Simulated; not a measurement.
# MnGa4 (Im-3m): seeking the equilibrium cell

Program: an electronic-structure code. Level of theory: DFT PBE, scalar-relativistic, plane waves, PAW. These are calculated values, not measurements.

## (1) Starting point

Symmetry: Im-3m, No. 229, cubic system. Conventional cell: a = 5.544 Å, b = 5.544 Å, c = 5.544 Å, α = 90.00°, β = 90.00°, γ = 90.00°. Around Mn (site symmetry m-3m) lie 8 Ga at 2.40 Å. Ga (site symmetry -3m) is surrounded by 2 Mn at 2.40 Å.

Structure file:

```xyz
5
Lattice="-2.7719 2.7719 2.7719 2.7719 -2.7719 2.7719 2.7719 2.7719 -2.7719" Properties=species:S:1:pos:R:3 pbc="T T T"
Mn    0.0000    0.0000    0.0000
Ga    1.3859    1.3859   -1.3859
Ga    1.3859   -1.3859    1.3859
Ga   -1.3859    1.3859    1.3859
Ga    1.3859    1.3859    1.3859
```

Starting moments: Mn 3.50 μB.

## (2) First run, at the start cell

Contents of input.yaml:

```yaml
crystal:
  lattice:
    - [-2.77186439, 2.77186439, 2.77186439]
    - [2.77186439, -2.77186439, 2.77186439]
    - [2.77186439, 2.77186439, -2.77186439]
  atoms:
    - { symbol: Mn, position: [0.0, 0.0, 0.0], spin: 3.5 }
    - { symbol: Ga, position: [0.0, 0.0, 0.5] }
    - { symbol: Ga, position: [0.0, 0.5, 0.0] }
    - { symbol: Ga, position: [0.5, 0.0, 0.0] }
    - { symbol: Ga, position: [0.5, 0.5, 0.5] }
basis:
  ecutwfc: 420
  ecutrho_ratio: 4
kpoints:
  mp_grid: { grid: [10, 10, 10] }
hamiltonian:
  xc: pbe
scf:
  occupations: { method: gaussian, width: 0.05 }
output:
  forces: true
  stress: true
  eigenvalues: true
  populations: true
magnetization:
  spin_polarized: true
```

Run with:

```bash
$ dft run input.yaml --threads 2 --pin off --max-ram 5120MiB --backend cpu --events-out ev --progress --plain --runs-dir out
```

What time and memory should one allow on 2 threads of Arm Neoverse N1, shared host?

About 37 s, with a peak of 0.56 GiB.
